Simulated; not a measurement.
# LiPd2: a trial structure relaxed

Where does LiPd2 go from the start given, ThCu2 type (P6/mmm, No. 191)?

Computed with an electronic-structure code (DFT PBE, scalar-relativistic, plane waves, PAW, unless a step's input says otherwise).

**1. The system as given**

Symmetry: P6/mmm, No. 191, hexagonal system. The conventional cell has a = 3.863 Å, b = 3.863 Å, c = 3.050 Å, α = 90.00°, β = 90.00°, γ = 120.00°. Around Li (site symmetry 6/mmm) lie 12 Pd at 2.70 Å and 2 Li at 3.05 Å. Pd (site symmetry -6m2) is surrounded by 3 Pd at 2.23 Å.

As a file:

```
CELL_PARAMETERS angstrom
3.86323 0.00000 0.00000
-1.93162 3.34566 0.00000
0.00000 0.00000 3.04992
ATOMIC_POSITIONS crystal
Li 0.00000 0.00000 0.00000
Pd 0.33333 0.66667 0.50000
Pd 0.66667 0.33333 0.50000
```

**2. Probe: one point at the start**

File input.yaml:

```yaml
crystal:
  lattice:
    - [3.8632313901, 0.0, 0.0]
    - [-1.931615695, 3.3456565245, 0.0]
    - [0.0, 0.0, 3.0499198251]
  atoms:
    - { symbol: Li, position: [0.0, 0.0, 0.0] }
    - { symbol: Pd, position: [0.3333333333, 0.6666666667, 0.5] }
    - { symbol: Pd, position: [0.6666666667, 0.3333333333, 0.5] }
basis:
  ecutwfc: 420
kpoints:
  mp_grid: { grid: [6, 6, 6] }
hamiltonian:
  xc: pbe
scf:
  occupations: { method: gaussian, width: 0.1 }
  lower_state_search: "off"
output:
  forces: true
  stress: true
  eigenvalues: true
```

Launch:

```bash
dft run input.yaml --threads 1 --pin off --max-ram 2560MiB --backend cpu --events-out ev --progress --plain --runs-dir out
```

Standard output (excerpt; [...] marks lines left out):

```text
Warning: RAYON_NUM_THREADS=1 ignored (pool sized by the plan → 1); use --threads N
[...]
Pseudopotentials: kind: paw
Pseudopotential: Li, paw, valence charge 3, recommended cutoff 420 eV (normal), Li.paw
Pseudopotential: Pd, paw, valence charge 18, recommended cutoff 420 eV (normal), Pd.paw
Functional definition: PBE
[...]
Crystal: 3 atoms, lattice volume = 39.420 Å³
Basis set: ecut = 420 eV, 767 PW (Γ), exchange–correlation on 54×54×48 points (8 copies of the dense FFT grid, shifted against one another)
Bands: 24, of which v1, the nominal top of the filled ones, is band 20 counted from 1 (19 counted from 0)
Symmetry: 24 space group operations
Space group: P6/mmm (ITA 191), of the structure as read, at distance tolerance 3.4e-5 Å
k-points: 28 of 216
[...]
SCF iter   1: F=—  HF=-14148.622261 eV  |F-HF|=—  |Δ(HF+E_count)|=         —  Δρ=1.49e-2  dr2=3.60e-2  ethr=1.77e-3  ⟨swp⟩=5.4  Hψ=2858  notcnv=0
[...]
SCF iter   6: F=-14148.610659 eV  HF=-14148.610659 eV  |F-HF|=5.02e-10  |Δ(HF+E_count)|=   7.10e-8  Δρ=3.84e-6  dr2=1.85e-9  ethr=2.08e-10  ⟨swp⟩=2.6  Hψ=2408  notcnv=0
[...]
SCF converged after 6 iterations
Free energy (F): -14148.610659 eV
[...]
E sigma→0 (E₀):  -14148.608767 eV
Entropy (-TS):   -0.003784 eV (-1.261 meV/atom)
Fermi energy:    15.963683 eV
[...]
--- Forces (eV/Å), atoms counted from 1 ---
  atom   1  Li     0.00000000     0.00000000     0.00000000
  atom   2  Pd     0.00000000    -0.00000000     0.00000000
  atom   3  Pd    -0.00000000     0.00000000     0.00000000
[...]
--- Stress (GPa, compression-positive) ---
       74.868182       0.000000       0.000000
        0.000000      74.868182       0.000000
        0.000000       0.000000      -6.474253
  P = ⅓ Tr σ = 47.7540 GPa (477.540 kbar)
--- Band table (eV; the first three rows and the last of 28) ---
  k-point 0: bands = ["-68.7692", "-68.4063", "-35.1058", "-35.1058", "-34.1264", "-34.0074", "-34.0074", "-33.8457", "-28.9412", "9.4497", "10.8450", "12.1755", "12.1755", "12.3482", "12.3482", "12.5326", "12.5326", "13.9730", "15.1408", "15.1408", "23.9780", "23.9780", "24.0381", "24.6745"]
[...]
```

Wall time 1.6 s (1 thread of Arm Neoverse V1, shared host); peak memory 0.29 GiB.

Read-out: pressure 47.8 GPa, largest force 0.00 eV/Å, gap on this mesh none (metal). Stress or forces are large, so a loose relaxation on a coarse mesh comes first.

**3. Coarse relaxation**

input.yaml, as its differences from that of step 2:

```diff
@@ -22 +22,6 @@
   eigenvalues: true
+relax:
+  adjacent_minimum: "off"
+  f_tol: 0.04
+  max_steps: 70
+  cell: { stress_tol: 0.4 }
```

Launch:

```bash
dft run input.yaml --threads 1 --pin off --max-ram 2560MiB --backend cpu --events-out ev --progress --plain --runs-dir out
```

Standard output:

```text
Warning: RAYON_NUM_THREADS=1 ignored (pool sized by the plan → 1); use --threads N
Engine: dft, aarch64-unknown-linux-gnu
[... 4 set-up lines as earlier in the session ...]
  parameter kappa = 0.804
  parameter beta = 0.06672455060314922
  exchange = pbe_x(kappa = kappa, mu = beta*pi^2/3)
  correlation = pbe_c(beta = beta)
Crystal: 3 atoms, lattice volume = 39.420 Å³
Basis set: ecut = 420 eV, 767 PW (Γ), exchange–correlation on 54×54×48 points (8 copies of the dense FFT grid, shifted against one another)
Bands: 24, of which v1, the nominal top of the filled ones, is band 20 counted from 1 (19 counted from 0)
[... 2 set-up lines as earlier in the session ...]
k-points: 28 of 216
Non-local potential: Li, projectors of the file, l = 0: 3, l = 1: 2, l = 2: 1
Non-local potential: Pd, projectors of the file, l = 0: 2, l = 1: 2, l = 2: 2, l = 3: 1
PAW form: soft (Blöchl's): semilocal exchange-correlation on the pseudo side does not see the compensation charge
PAW one-centre angular grid: Li, 110 points (default); XC on 64 Gauss nodes
PAW one-centre angular grid: Pd, 590 points (default); XC on 64 Gauss nodes
Initial density: superposition of atomic densities (neutral atoms: chi_scale 0, normalization atom), corrected by the library's trained network
Initial wavefunctions: pseudopotential atomic-orbital guess
Functional: x = pbe(κ = 0.804, μ = 0.2195149727645171), c = pbe(β = 0.06672455060314922)
SCF iter   1: F=—  HF=-14148.622261 eV  |F-HF|=—  |Δ(HF+E_count)|=         —  Δρ=1.49e-2  dr2=3.60e-2  ethr=1.77e-3  ⟨swp⟩=5.4  Hψ=2858  notcnv=0
preconditioner: auto → none  [insulator: Δε(μ)=0.199 eV  Ē_g=8.972 eV  σ=0.100 eV  W_gap=0.52  n_scr=8 (ndim 8)  ℏωp=27.1 eV  f_vac=0.000  D(μ)=0.71/eV (n_scr^D=0)  ε∞_Penn≈10.1]
SCF iter   2: F=—  HF=-14148.611003 eV  |F-HF|=—  |Δ(HF+E_count)|=   1.13e-2  Δρ=5.52e-3  dr2=3.10e-3  ethr=9.24e-5  ⟨swp⟩=1.6  Hψ=1129  notcnv=0
SCF iter   3: F=—  HF=-14148.610667 eV  |F-HF|=—  |Δ(HF+E_count)|=   3.36e-4  Δρ=1.15e-3  dr2=1.24e-4  ethr=7.94e-6  ⟨swp⟩=2.4  Hψ=1045  notcnv=0
SCF iter   4: F=—  HF=-14148.610685 eV  |F-HF|=—  |Δ(HF+E_count)|=   1.80e-5  Δρ=2.05e-4  dr2=1.15e-5  ethr=3.19e-7  ⟨swp⟩=2.3  Hψ=1046  notcnv=0
SCF iter   5: F=—  HF=-14148.610659 eV  |F-HF|=—  |Δ(HF+E_count)|=   2.58e-5  Δρ=2.56e-5  dr2=8.12e-8  ethr=2.95e-8  ⟨swp⟩=2.0  Hψ=981  notcnv=0
SCF iter   6: F=-14148.610659 eV  HF=-14148.610659 eV  |F-HF|=5.00e-10  |Δ(HF+E_count)|=   7.11e-8  Δρ=3.85e-6  dr2=1.85e-9  ethr=2.08e-10  ⟨swp⟩=2.6  Hψ=2409  notcnv=0
SCF 1 converged in 6 iterations: F = -14148.610659 eV  dr2 = 1.85e-9
relax step   1: F+E_penalty+E_count = -14148.61065925 eV  Δ(F+E_penalty+E_count) = +0.000e0 eV  max|allowed force component| = 3.701e-17 eV/Å  Δτ_max = 0.0000 Å  P = +47.754 GPa  Ω = 39.420 Å³  (6 SCF iters, dr2 threshold 1.00e-7 eV, accepted)
Crystal: 3 atoms, lattice volume = 42.981 Å³
Basis set: ecut = 420 eV, 839 PW (Γ), exchange–correlation on 54×54×48 points (8 copies of the dense FFT grid, shifted against one another)
Initial density: handed on by an earlier stage of this run
Initial wavefunctions: those handed on with the density
iter 1 solved again at ethr=1.77e-4 eV; its pass at ethr=3.10e-3 eV (dr2=6.92e-2 eV) is discarded
SCF iter   1: F=—  HF=-14149.966321 eV  |F-HF|=—  |Δ(HF+E_count)|=         —  Δρ=1.09e-2  dr2=6.98e-2  ethr=1.77e-4  ⟨swp⟩=1.0  Hψ=3871  notcnv=0
preconditioner: auto → none  [insulator: Δε(μ)=0.230 eV  Ē_g=8.347 eV  σ=0.100 eV  W_gap=0.90  n_scr=8 (ndim 8)  ℏωp=26.0 eV  f_vac=0.000  D(μ)=0.53/eV (n_scr^D=0)  ε∞_Penn≈10.7]
SCF iter   2: F=—  HF=-14149.948320 eV  |F-HF|=—  |Δ(HF+E_count)|=   1.80e-2  Δρ=4.64e-3  dr2=1.16e-2  ethr=1.77e-4  ⟨swp⟩=1.6  Hψ=726  notcnv=0
SCF iter   3: F=—  HF=-14149.944961 eV  |F-HF|=—  |Δ(HF+E_count)|=   3.36e-3  Δρ=4.63e-4  dr2=9.17e-5  ethr=2.97e-5  ⟨swp⟩=2.1  Hψ=867  notcnv=0
SCF iter   4: F=—  HF=-14149.944932 eV  |F-HF|=—  |Δ(HF+E_count)|=   2.87e-5  Δρ=1.42e-4  dr2=4.78e-6  ethr=2.35e-7  ⟨swp⟩=2.1  Hψ=987  notcnv=0
SCF iter   5: F=—  HF=-14149.944932 eV  |F-HF|=—  |Δ(HF+E_count)|=   6.39e-8  Δρ=3.56e-5  dr2=4.46e-7  ethr=1.23e-8  ⟨swp⟩=2.5  Hψ=1172  notcnv=0
SCF iter   6: F=-14149.944932 eV  HF=-14149.944932 eV  |F-HF|=3.39e-9  |Δ(HF+E_count)|=   2.15e-8  Δρ=6.92e-6  dr2=1.24e-8  ethr=7.69e-10  ⟨swp⟩=5.1  Hψ=2679  notcnv=0
SCF 2 converged in 6 iterations: F = -14149.944932 eV  dr2 = 1.24e-8
relax step   2: F+E_penalty+E_count = -14149.94493205 eV  Δ(F+E_penalty+E_count) = -1.334e0 eV  max|allowed force component| = 1.049e-16 eV/Å  Δτ_max = 0.0000 Å  P = +20.982 GPa  Ω = 42.981 Å³  energy of the carried Pulay correction = -2.016e-3 eV  (6 SCF iters, dr2 threshold 3.00e-7 eV, accepted)
Crystal: 3 atoms, lattice volume = 44.257 Å³
Basis set: ecut = 420 eV, 843 PW (Γ), exchange–correlation on 54×54×48 points (8 copies of the dense FFT grid, shifted against one another)
iter 1 solved again at ethr=4.02e-5 eV; its pass at ethr=3.10e-3 eV (dr2=1.57e-2 eV) is discarded
SCF iter   1: F=—  HF=-14150.622733 eV  |F-HF|=—  |Δ(HF+E_count)|=         —  Δρ=7.37e-3  dr2=1.58e-2  ethr=4.02e-5  ⟨swp⟩=1.1  Hψ=3958  notcnv=0
preconditioner: auto → none  [insulator: Δε(μ)=0.247 eV  Ē_g=8.003 eV  σ=0.100 eV  W_gap=0.81  n_scr=8 (ndim 8)  ℏωp=25.6 eV  f_vac=0.000  D(μ)=0.34/eV (n_scr^D=0)  ε∞_Penn≈11.2]
SCF iter   2: F=—  HF=-14150.620070 eV  |F-HF|=—  |Δ(HF+E_count)|=   2.66e-3  Δρ=3.22e-3  dr2=2.76e-3  ethr=4.02e-5  ⟨swp⟩=1.4  Hψ=682  notcnv=0
SCF iter   3: F=—  HF=-14150.619965 eV  |F-HF|=—  |Δ(HF+E_count)|=   1.05e-4  Δρ=4.37e-4  dr2=2.47e-5  ethr=7.08e-6  ⟨swp⟩=2.2  Hψ=929  notcnv=0
SCF iter   4: F=—  HF=-14150.619968 eV  |F-HF|=—  |Δ(HF+E_count)|=   2.90e-6  Δρ=7.13e-5  dr2=1.00e-6  ethr=6.35e-8  ⟨swp⟩=2.2  Hψ=1107  notcnv=0
iter 5 did not close the SCF: its close was put off for the readings that it lacked (scf_convergence_deferred on its scf_iter line)
SCF iter   5: F=-14150.619968 eV  HF=-14150.619968 eV  |F-HF|=1.04e-7  |Δ(HF+E_count)|=   4.20e-7  Δρ=1.80e-5  dr2=1.18e-7  ethr=2.57e-9  ⟨swp⟩=2.0  Hψ=1028  notcnv=0
SCF iter   6: F=-14150.619968 eV  HF=-14150.619968 eV  |F-HF|=2.18e-10  |Δ(HF+E_count)|=   2.54e-8  Δρ=2.85e-6  dr2=1.49e-9  ethr=3.03e-10  ⟨swp⟩=2.8  Hψ=2398  notcnv=0
SCF 3 converged in 6 iterations: F = -14150.619968 eV  dr2 = 1.49e-9
relax step   3: F+E_penalty+E_count = -14150.61996818 eV  Δ(F+E_penalty+E_count) = -6.750e-1 eV  max|allowed force component| = 1.604e-16 eV/Å  Δτ_max = 0.0000 Å  P = +9.301 GPa  Ω = 44.257 Å³  energy of the carried Pulay correction = -3.089e-3 eV  (6 SCF iters, dr2 threshold 3.00e-7 eV, accepted)
[... 12 lines left out ...]
relax step   4: F+E_penalty+E_count = -14150.86825441 eV  Δ(F+E_penalty+E_count) = -2.483e-1 eV  max|allowed force component| = 1.419e-16 eV/Å  Δτ_max = 0.0000 Å  P = +4.633 GPa  Ω = 44.610 Å³  energy of the carried Pulay correction = -3.693e-3 eV  (6 SCF iters, dr2 threshold 3.00e-7 eV, accepted)
[... 12 lines left out ...]
relax step   5: F+E_penalty+E_count = -14150.89683402 eV  Δ(F+E_penalty+E_count) = -2.858e-2 eV  max|allowed force component| = 2.220e-16 eV/Å  Δτ_max = 0.0000 Å  P = -0.689 GPa  Ω = 46.450 Å³  energy of the carried Pulay correction = -4.576e-3 eV  (6 SCF iters, dr2 threshold 3.00e-7 eV, accepted)
[... 12 lines left out ...]
relax step   6: F+E_penalty+E_count = -14150.89883932 eV  Δ(F+E_penalty+E_count) = -2.005e-3 eV  max|allowed force component| = 7.401e-17 eV/Å  Δτ_max = 0.0000 Å  P = +0.044 GPa  Ω = 46.077 Å³  energy of the carried Pulay correction = -4.457e-3 eV  (6 SCF iters, dr2 threshold 3.00e-7 eV, accepted)
[... 11 lines left out ...]
relax step   7: F+E_penalty+E_count = -14150.93207710 eV  Δ(F+E_penalty+E_count) = -3.324e-2 eV  max|allowed force component| = 5.551e-17 eV/Å  Δτ_max = 0.0000 Å  P = +1.532 GPa  Ω = 46.077 Å³  stress off target by 2.16e0 GPa  SCF on the basis re-selected at this cell (its energy is not comparable with the rows above)  (6 SCF iters)
[... 14 lines left out ...]
relax step   8: F+E_penalty+E_count = -14150.93642127 eV  Δ(F+E_penalty+E_count) = -4.344e-3 eV  max|allowed force component| = 7.401e-17 eV/Å  Δτ_max = 0.0000 Å  P = +0.251 GPa  Ω = 46.649 Å³  energy of the carried Pulay correction = -2.046e-4 eV  (6 SCF iters, dr2 threshold 3.00e-7 eV, accepted)
iter 1 solved again at ethr=1.95e-8 eV; its pass at ethr=3.10e-3 eV (dr2=7.62e-6 eV) is discarded
SCF iter   1: F=—  HF=-14150.936394 eV  |F-HF|=—  |Δ(HF+E_count)|=         —  Δρ=2.40e-4  dr2=6.16e-7  ethr=1.95e-8  ⟨swp⟩=3.0  Hψ=4403  notcnv=0
preconditioner: auto → none  [insulator: Δε(μ)=0.188 eV  Ē_g=7.490 eV  σ=0.100 eV  W_gap=0.81  n_scr=8 (ndim 8)  ℏωp=24.9 eV  f_vac=0.000  D(μ)=0.37/eV (n_scr^D=0)  ε∞_Penn≈12.1]
SCF iter   2: F=—  HF=-14150.936547 eV  |F-HF|=—  |Δ(HF+E_count)|=   1.53e-4  Δρ=1.20e-4  dr2=1.48e-7  ethr=1.58e-9  ⟨swp⟩=2.1  Hψ=832  notcnv=0
iter 3 did not close the SCF: its close was put off for the readings that it lacked (scf_convergence_deferred on its scf_iter line)
SCF iter   3: F=-14150.936592 eV  HF=-14150.936592 eV  |F-HF|=4.34e-8  |Δ(HF+E_count)|=   4.58e-5  Δρ=4.10e-6  dr2=1.33e-9  ethr=3.79e-10  ⟨swp⟩=2.0  Hψ=772  notcnv=0
iter 4 did not close the SCF: its close was put off for the readings that it lacked (scf_convergence_deferred on its scf_iter line)
SCF iter   4: F=-14150.936592 eV  HF=-14150.936592 eV  |F-HF|=4.47e-10  |Δ(HF+E_count)|=   4.36e-8  Δρ=5.56e-7  dr2=4.21e-11  ethr=3.40e-12  ⟨swp⟩=2.4  Hψ=1143  notcnv=0
iter 5 did not close the SCF: its close was put off for the readings that it lacked (scf_convergence_deferred on its scf_iter line)
SCF iter   5: F=-14150.936592 eV  HF=-14150.936592 eV  |F-HF|=1.46e-11  |Δ(HF+E_count)|=  4.57e-10  Δρ=1.11e-7  dr2=1.86e-12  ethr=1.00e-12  ⟨swp⟩=1.0  Hψ=672  notcnv=0
iter 6 did not close the SCF: its close was put off for the readings that it lacked (scf_convergence_deferred on its scf_iter line)
SCF iter   6: F=-14150.936592 eV  HF=-14150.936592 eV  |F-HF|=3.64e-12  |Δ(HF+E_count)|=  1.27e-11  Δρ=1.89e-8  dr2=7.54e-14  ethr=1.00e-12  ⟨swp⟩=1.0  Hψ=672  notcnv=0
SCF iter   7: F=-14150.936592 eV  HF=-14150.936592 eV  |F-HF|=1.82e-12  |Δ(HF+E_count)|=    0.00e0  Δρ=3.78e-9  dr2=6.74e-15  ethr=1.00e-12  ⟨swp⟩=1.0  Hψ=1456  notcnv=0
SCF 9 converged in 7 iterations: F = -14150.936592 eV  dr2 = 6.74e-15
relax step   9: F+E_penalty+E_count = -14150.93659240 eV  Δ(F+E_penalty+E_count) = -1.711e-4 eV  max|allowed force component| = 6.785e-17 eV/Å  Δτ_max = 0.0000 Å  P = +0.237 GPa  Ω = 46.649 Å³  stress off target by 3.62e-1 GPa  SCF on the basis re-selected at this cell (its energy is not comparable with the rows above)  (7 SCF iters)
basis re-selected at this cell: Δ(F+E_penalty+E_count) = -1.711e-4 eV, ΔP = -0.015 GPa vs the last step (what re-selecting the basis moved, of the pressure what is left beyond the Pulay correction that the steps carried, after the strain that the cell walked since its last selection, with what the two solves' SCF thresholds leave and, on support functions, any second-order correction that the steps lacked; it is no measure of the basis error at this ecutwfc). This SCF's stress stands 3.62e-1 GPa from its target on what of the cell is left free (relax.cell.stress_tol is 4.00e-1 GPa) and its largest allowed force component is 6.78e-17 eV/Å (relax.f_tol is 4.00e-2 eV/Å): within both
SCF converged after 7 iterations
Free energy (F): -14150.936592 eV
Harris-Foulkes:  -14150.936592 eV  (|F-HF|=1.82e-12)
Internal energy: -14150.934751 eV  (E = F + TS)
E sigma→0 (E₀):  -14150.935672 eV
Entropy (-TS):   -0.001841 eV (-0.614 meV/atom)
Fermi energy:    12.671767 eV
--- Per-component energies (eV) ---
  E_band       = -575.253036
  E_kinetic    = 1051.458003
  E_local      = -5001.208618  (includes V_loc(G=0)·N_el)
  E_nonlocal   = 401.302451
  E_hartree    = 2041.732427
  E_xc         = -347.847511
  E_vxc        = -436.634712  (∫ρ·V_xc dr)
  E_paw        = -7522.541630  (= ΣΔE_a)
  E_vpaw       = -673.635382  (= ΣTr[D̂ρ^β])
  E_aug_tail   = 0.000363  (compensation charges beyond the density's cutoff)
  E_ewald      = -4773.830235
  E_smearing   = -0.001841  (= −TS)
  E_closure    = 0.000000  (closes the sum)
  Σ components = -14150.936592   (vs F -14150.936592, Δ=0.00e0)
--- Forces (eV/Å), atoms counted from 1 ---
  atom   1  Li    -0.00000000     0.00000000     0.00000000
  atom   2  Pd    -0.00000000    -0.00000000     0.00000000
  atom   3  Pd     0.00000000     0.00000000     0.00000000
  max |Σ_I F_I| component: 7.40e-17 eV/Å
--- Stress (GPa, compression-positive) ---
        0.361985       0.000000       0.000000
        0.000000       0.361985       0.000000
        0.000000       0.000000      -0.013606
  P = ⅓ Tr σ = 0.2368 GPa (2.368 kbar)
--- Band table (eV; the first three rows and the last of 28) ---
  k-point 0: bands = ["-71.1935", "-71.1249", "-37.1185", "-37.1185", "-36.8177", "-36.8177", "-36.6660", "-36.6061", "-32.6216", "7.0362", "8.6510", "9.7047", "9.7689", "9.7689", "9.9783", "9.9783", "11.2269", "11.2269", "12.3350", "12.3350", "18.1180", "18.1180", "19.2522", "19.2522"]
  k-point 1: bands = ["-71.1883", "-71.1198", "-37.1123", "-37.1123", "-36.8127", "-36.8127", "-36.7280", "-36.6644", "-32.6160", "7.5756", "9.1456", "9.9137", "9.9137", "9.9265", "9.9265", "10.4822", "10.6998", "10.6998", "11.9575", "11.9575", "19.2362", "19.2362", "19.7079", "19.7079"]
  k-point 2: bands = ["-71.1779", "-71.1098", "-37.0998", "-37.0998", "-36.8507", "-36.8027", "-36.8027", "-36.7800", "-32.6050", "8.4517", "9.3799", "9.3799", "10.2591", "10.2591", "10.3818", "10.3818", "10.9276", "11.2434", "11.2434", "12.3292", "17.7447", "20.8452", "20.8452", "21.6133"]
  k-point 27: bands = ["-71.1387", "-71.1387", "-37.1262", "-36.9463", "-36.9463", "-36.8743", "-36.8743", "-36.7643", "-32.5997", "8.4348", "8.8310", "9.4508", "9.4508", "9.8979", "9.8979", "11.4173", "12.3921", "12.3921", "12.8771", "14.8179", "16.8508", "16.8508", "17.8520", "17.8520"]
--- Relaxed structure (7 steps of the walk, 7 accepted, 2 SCFs on fresh bases) ---
  F+E_penalty+E_count = -14150.93659240 eV   max|allowed force component| = 6.785e-17 eV/Å   (the final SCF, on the basis selected at the relaxed cell)
  cell:  # Å, volume = 46.6494 Å³
    - [4.446434226230242, -3.322528364951629e-11, 0.0]
    - [-2.223217113086347, 3.8507249961886054, 0.0]
    - [0.0, 0.0, 2.724531510936472]
  atoms:
    - { symbol: Li, position: [-4.2599786037188625e-35, 2.5584481188814116e-35, 0.0] }
    - { symbol: Pd, position: [0.3333333333333333, 0.6666666666666666, 0.49999999999999994] }
    - { symbol: Pd, position: [0.6666666666666667, 0.3333333333333333, 0.49999999999999994] }
```

It took 17 s on 1 thread of Arm Neoverse V1, shared host; peak memory 0.32 GiB.

Step by step:

```csv
step,E - E(step 1) (eV/cell),largest force component (eV/Å),pressure (GPa),volume (Å³)
1,0.0000,0.0000,47.75,39.42
2,-1.3343,0.0000,20.98,42.98
3,-2.0093,0.0000,9.30,44.26
4,-2.2576,0.0000,4.63,44.61
5,-2.2862,0.0000,-0.69,46.45
6,-2.2882,0.0000,0.04,46.08
7,-2.3214,0.0000,1.53,46.08
8,-2.3258,0.0000,0.25,46.65
9,-2.3259,0.0000,0.24,46.65
```

Step 1 is the start. Steps 7, 9 each repeat the geometry before them on a plane-wave basis chosen anew, so the energy can jump there without any move.

|  | before | after | change |
| --- | --- | --- | --- |
| a (Å) | 3.863 | 4.446 | +15.1 % |
| b (Å) | 3.863 | 4.446 | +15.1 % |
| c (Å) | 3.050 | 2.725 | -10.7 % |
| volume (Å³/atom) | 13.14 | 15.55 | +18.3 % |
| shortest distance (Å) | 2.230 | 2.567 | +15.1 % |
| space group (0.01 Å) | P6/mmm | P6/mmm | same |

Forces and stress were held to the start's 24 operations: a distortion of lower symmetry was not tested.

(Part 1 of 2 ends here.)
